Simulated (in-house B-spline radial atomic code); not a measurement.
# Cs³⁺: a test of the number of damped steps

How far can the number of damped steps be changed before the Cs³⁺ run goes wrong?

Program: in-house B-spline radial atomic code version 1. Level of theory: non-relativistic OLYP, spin-polarised, spherical fractional occupations, point nucleus, basis-set limit. These are calculated values, not measurements, unless marked.

### Step 1. The atom as given

* element: caesium (Z = 55)
* charge: +3
* electrons: 52
* configuration: [Kr] 4d10 5s2 5p4
* Hamiltonian: non-relativistic
* nucleus: point

Outer shells as boxes (Hund's rule):

[Kr] 4d10 5s2 5p4
```
[Kr] core
4d [↑↓][↑↓][↑↓][↑↓][↑↓]
5s [↑↓]
5p [↑↓][↑ ][↑ ]
```

Where spins are not typed, each open shell is filled with up spins first.

A run counts as converged when the orbital gradient is under the tolerance times 55 hartree (or under the basis's noise floor) and the energy moved by less than 1e-8 hartree times the root of its size. Energy differences under 2e-05 hartree are noise.

Settings, as recorded:

```ini
Z = 55
electrons = 52.0
configuration = [Kr] 4d10 5s2 5p4
hamiltonian = nr
method = optx,lyp
spin_polarised = True
knot_spacing = 0.22
spline_order = 8
gauss_points = 12
box_radius = 16.22
max_iterations = 70
damping = 0.5
damped_steps = 3
diis_vectors = 10
tolerance = 1e-08
start = Thomas-Fermi
```

The reference is known from an earlier run: -7556.876055 hartree in all. Up to eight levels, counted from the top:

```
orbital  occupation  energy (eV)  <r> (bohr)
  4p up           3      -187.28      0.7507
4p down           3      -187.11      0.7503
  4d up           5      -107.37      0.8279
4d down           5      -107.11      0.8252
  5s up           1      -52.382       1.732
5s down           1      -50.245       1.734
  5p up           3      -40.194       1.924
5p down           1      -38.078       1.946
```

### Step 2. Number of damped steps 0

Changes to the settings of step 1:

```diff
@@ -12,3 +12,3 @@
 damping = 0.5
-damped_steps = 3
+damped_steps = 0
 diis_vectors = 10
```

Run with:

```
> python run_scf.py task.json out
```

One command runs all members of the session, one after another, from task.json.

Results of the run (chosen fields of its result record, rounded):

```text
status: converged
scf [iteration, energy, orbital gradient]:
  - [1, -7545.13483276, 0.671]
  - [2, -7550.90418551, 0.509]
  - [3, -7556.82978205, 0.0496]
  - [4, -7556.87330113, 0.0106]
  - [5, -7556.87590996, 0.00247]
  - [6, -7556.87605496, 0.000143]
  - [7, -7556.87605506, 1.02e-05]
  - [8, -7556.87605506, 1.2e-06]
  - [9, -7556.87605506, 1.94e-07]
energy [hartree]: {"total": -7556.87605506, "kinetic": 7554.58680813, "nuclear": -17857.4462118, "coulomb": 2934.46067587, "xc": -188.477327221}
orbitals [hartree, bohr; first row names the columns]:
  - ["name", "occ", "eps", "<r>"]
  - ["1s up", 1.0, -1259.0584, 0.02763]
  - ["1s down", 1.0, -1259.0544, 0.02763]
  - ["2s up", 1.0, -193.38491, 0.11866]
  - ["2s down", 1.0, -193.38272, 0.11866]
  - ["2p up", 3.0, -182.32022, 0.10097]
  - ["2p down", 3.0, -182.31636, 0.10097]
  - ["3s up", 1.0, -41.049474, 0.31309]
  - ["3s down", 1.0, -41.045927, 0.31308]
  - ["3p up", 3.0, -36.342671, 0.30318]
  - ["3p down", 3.0, -36.338554, 0.30317]
  - ["3d up", 5.0, -27.594216, 0.27366]
  - ["3d down", 5.0, -27.590288, 0.27364]
  - ["4s up", 1.0, -8.5805538, 0.72355]
  - ["4s down", 1.0, -8.5748259, 0.72349]
  - ["4p up", 3.0, -6.882421, 0.75067]
  - ["4p down", 3.0, -6.8763227, 0.75027]
  - ["4d up", 5.0, -3.9456423, 0.82786]
  - ["4d down", 5.0, -3.9362486, 0.82523]
  - ["5s up", 1.0, -1.9249975, 1.7324]
  - ["5s down", 1.0, -1.8464868, 1.7339]
  - ["5p up", 3.0, -1.4770965, 1.924]
  - ["5p down", 1.0, -1.3993253, 1.9456]
sum_r [bohr^k]: {"-1": 324.6808, "1": 31.4793, "2": 38.25862}
energy_minus_base [hartree]: 2.27373675e-11
```

Run time: 0.08 s. Hardware: 1 thread, shared host.

energy_minus_base is the energy less that of the reference run.

### Step 3. Number of damped steps 1

Changes to the settings of step 2:

```diff
@@ -12,3 +12,3 @@
 damping = 0.5
-damped_steps = 0
+damped_steps = 1
 diis_vectors = 10
```

Result record:

```text
status: converged
scf [iteration, energy, orbital gradient]:
  - [1, -7545.13483276, 0.671]
  - [2, -7550.90418551, 0.509]
  - [3, -7552.34859612, 0.388]
  - [4, -7556.86359341, 0.0251]
  - [5, -7556.87573855, 0.00392]
  - [6, -7556.87604752, 0.00059]
  - [7, -7556.87605506, 2.08e-05]
  - [8, -7556.87605506, 3.54e-06]
  - [9, -7556.87605506, 3.25e-07]
energy [hartree]: {"total": -7556.87605506, "kinetic": 7554.58681397, "nuclear": -17857.4462227, "coulomb": 2934.46068113, "xc": -188.477327437}
orbitals [hartree, bohr; first row names the columns]:
  - ["name", "occ", "eps", "<r>"]
  - ["1s up", 1.0, -1259.0584, 0.02763]
  - ["1s down", 1.0, -1259.0544, 0.02763]
  - ["2s up", 1.0, -193.38491, 0.11866]
  - ["2s down", 1.0, -193.38272, 0.11866]
  - ["2p up", 3.0, -182.32022, 0.10097]
  - ["2p down", 3.0, -182.31636, 0.10097]
  - ["3s up", 1.0, -41.049474, 0.31309]
  - ["3s down", 1.0, -41.045927, 0.31308]
  - ["3p up", 3.0, -36.342671, 0.30318]
  - ["3p down", 3.0, -36.338554, 0.30317]
  - ["3d up", 5.0, -27.594216, 0.27366]
  - ["3d down", 5.0, -27.590288, 0.27364]
  - ["4s up", 1.0, -8.5805537, 0.72355]
  - ["4s down", 1.0, -8.5748259, 0.72349]
  - ["4p up", 3.0, -6.8824209, 0.75067]
  - ["4p down", 3.0, -6.8763226, 0.75027]
  - ["4d up", 5.0, -3.9456423, 0.82786]
  - ["4d down", 5.0, -3.9362486, 0.82523]
  - ["5s up", 1.0, -1.9249975, 1.7324]
  - ["5s down", 1.0, -1.8464868, 1.7339]
  - ["5p up", 3.0, -1.4770965, 1.924]
  - ["5p down", 1.0, -1.3993253, 1.9456]
sum_r [bohr^k]: {"-1": 324.6808, "1": 31.4793, "2": 38.25863}
energy_minus_base [hartree]: 2.09183781e-11
```

Run time: 0.07 s. Hardware: 1 thread, shared host.

### Step 4. Number of damped steps 8

Changes to the settings of step 3:

```diff
@@ -12,3 +12,3 @@
 damping = 0.5
-damped_steps = 1
+damped_steps = 8
 diis_vectors = 10
```

Result record:

```text
status: converged
scf [iteration, energy, orbital gradient]:
  - [1, -7545.13483276, 0.671]
  - [2, -7550.90418551, 0.509]
  - [3, -7556.68726673, 0.0764]
  - [4, -7556.8702103, 0.0238]
  - [5, -7556.87538555, 0.0107]
  - [6, -7556.87592168, 0.00528]
  - [7, -7556.87602418, 0.00269]
  - [8, -7556.87604727, 0.0014]
  - [9, -7556.87605298, 0.000735]
  - [10, -7556.87605504, 4.65e-05]
  - [11, -7556.87605506, 7.83e-06]
  - [12, -7556.87605506, 1.19e-06]
  - [13, -7556.87605506, 2.58e-07]
energy [hartree]: {"total": -7556.87605506, "kinetic": 7554.5868251, "nuclear": -17857.4462508, "coulomb": 2934.4606987, "xc": -188.47732804}
orbitals [hartree, bohr; first row names the columns]:
  - ["name", "occ", "eps", "<r>"]
  - ["1s up", 1.0, -1259.0584, 0.02763]
  - ["1s down", 1.0, -1259.0544, 0.02763]
  - ["2s up", 1.0, -193.38491, 0.11866]
  - ["2s down", 1.0, -193.38272, 0.11866]
  - ["2p up", 3.0, -182.32022, 0.10097]
  - ["2p down", 3.0, -182.31635, 0.10097]
  - ["3s up", 1.0, -41.049473, 0.31309]
  - ["3s down", 1.0, -41.045926, 0.31308]
  - ["3p up", 3.0, -36.34267, 0.30318]
  - ["3p down", 3.0, -36.338554, 0.30317]
  - ["3d up", 5.0, -27.594216, 0.27366]
  - ["3d down", 5.0, -27.590288, 0.27364]
  - ["4s up", 1.0, -8.5805534, 0.72355]
  - ["4s down", 1.0, -8.5748256, 0.72349]
  - ["4p up", 3.0, -6.8824207, 0.75067]
  - ["4p down", 3.0, -6.8763224, 0.75027]
  - ["4d up", 5.0, -3.945642, 0.82786]
  - ["4d down", 5.0, -3.9362483, 0.82523]
  - ["5s up", 1.0, -1.9249974, 1.7324]
  - ["5s down", 1.0, -1.8464867, 1.7339]
  - ["5p up", 3.0, -1.4770964, 1.924]
  - ["5p down", 1.0, -1.3993252, 1.9456]
sum_r [bohr^k]: {"-1": 324.6808, "1": 31.4793, "2": 38.25862}
energy_minus_base [hartree]: 2.27373675e-11
```

It took 0.1 s on 1 thread, shared host.

### Step 5. Number of damped steps 30

Changes to the settings of step 4:

```diff
@@ -12,3 +12,3 @@
 damping = 0.5
-damped_steps = 8
+damped_steps = 30
 diis_vectors = 10
```

Result record:

```text
status: converged
scf [iteration, energy, orbital gradient]:
  - [1, -7545.13483276, 0.671]
  - [2, -7550.90418551, 0.509]
  - [3, -7556.68726673, 0.0764]
  - [4, -7556.8702103, 0.0238]
  - [5, -7556.87538555, 0.0107]
  - [6, -7556.87592168, 0.00528]
  - [7, -7556.87602418, 0.00269]
  - [8, -7556.87604727, 0.0014]
  - [9, -7556.87605298, 0.000735]
  - [10, -7556.87605449, 0.000391]
  - [11, -7556.8760549, 0.000209]
  - [12, -7556.87605501, 0.000113]
  - [13, -7556.87605505, 6.1e-05]
  - [14, -7556.87605505, 3.31e-05]
  - [15, -7556.87605506, 1.8e-05]
  - [16, -7556.87605506, 9.83e-06]
  - [17, -7556.87605506, 5.38e-06]
  - [18, -7556.87605506, 2.95e-06]
  - [19, -7556.87605506, 1.62e-06]
  - [20, -7556.87605506, 8.9e-07]
  - [21, -7556.87605506, 4.9e-07]
energy [hartree]: {"total": -7556.87605506, "kinetic": 7554.5868207, "nuclear": -17857.4462435, "coulomb": 2934.46069551, "xc": -188.477327796}
orbitals [hartree, bohr; first row names the columns]:
  - ["name", "occ", "eps", "<r>"]
  - ["1s up", 1.0, -1259.0584, 0.02763]
  - ["1s down", 1.0, -1259.0544, 0.02763]
  - ["2s up", 1.0, -193.38491, 0.11866]
  - ["2s down", 1.0, -193.38272, 0.11866]
  - ["2p up", 3.0, -182.32022, 0.10097]
  - ["2p down", 3.0, -182.31635, 0.10097]
  - ["3s up", 1.0, -41.049474, 0.31309]
  - ["3s down", 1.0, -41.045926, 0.31308]
  - ["3p up", 3.0, -36.34267, 0.30318]
  - ["3p down", 3.0, -36.338554, 0.30317]
  - ["3d up", 5.0, -27.594216, 0.27366]
  - ["3d down", 5.0, -27.590288, 0.27364]
  - ["4s up", 1.0, -8.5805534, 0.72355]
  - ["4s down", 1.0, -8.5748256, 0.72349]
  - ["4p up", 3.0, -6.8824207, 0.75067]
  - ["4p down", 3.0, -6.8763224, 0.75027]
  - ["4d up", 5.0, -3.945642, 0.82786]
  - ["4d down", 5.0, -3.9362483, 0.82523]
  - ["5s up", 1.0, -1.9249974, 1.7324]
  - ["5s down", 1.0, -1.8464866, 1.7339]
  - ["5p up", 3.0, -1.4770963, 1.924]
  - ["5p down", 1.0, -1.3993252, 1.9456]
sum_r [bohr^k]: {"-1": 324.6808, "1": 31.4793, "2": 38.25862}
energy_minus_base [hartree]: 2.00088834e-11
```

Run time: 0.14 s. Hardware: 1 thread, shared host.

### Step 6. What each setting did

| run | outcome | iterations | energy less the reference (hartree) |
| --- | --- | --- | --- |
| reference | converged | 10 | 0 |
| number of damped steps 0 | converged | 9 | below noise |
| number of damped steps 1 | converged | 9 | below noise |
| number of damped steps 8 | converged | 13 | below noise |
| number of damped steps 30 | converged | 21 | below noise |

What this shows: Of 4 changed inputs, 4 gave the reference energy within 2e-05 hartree. Among the runs that reach the reference energy the iterations number 9 to 21, against 10: this setting changes the number of steps, not the answer. No value tried here spoils the result.
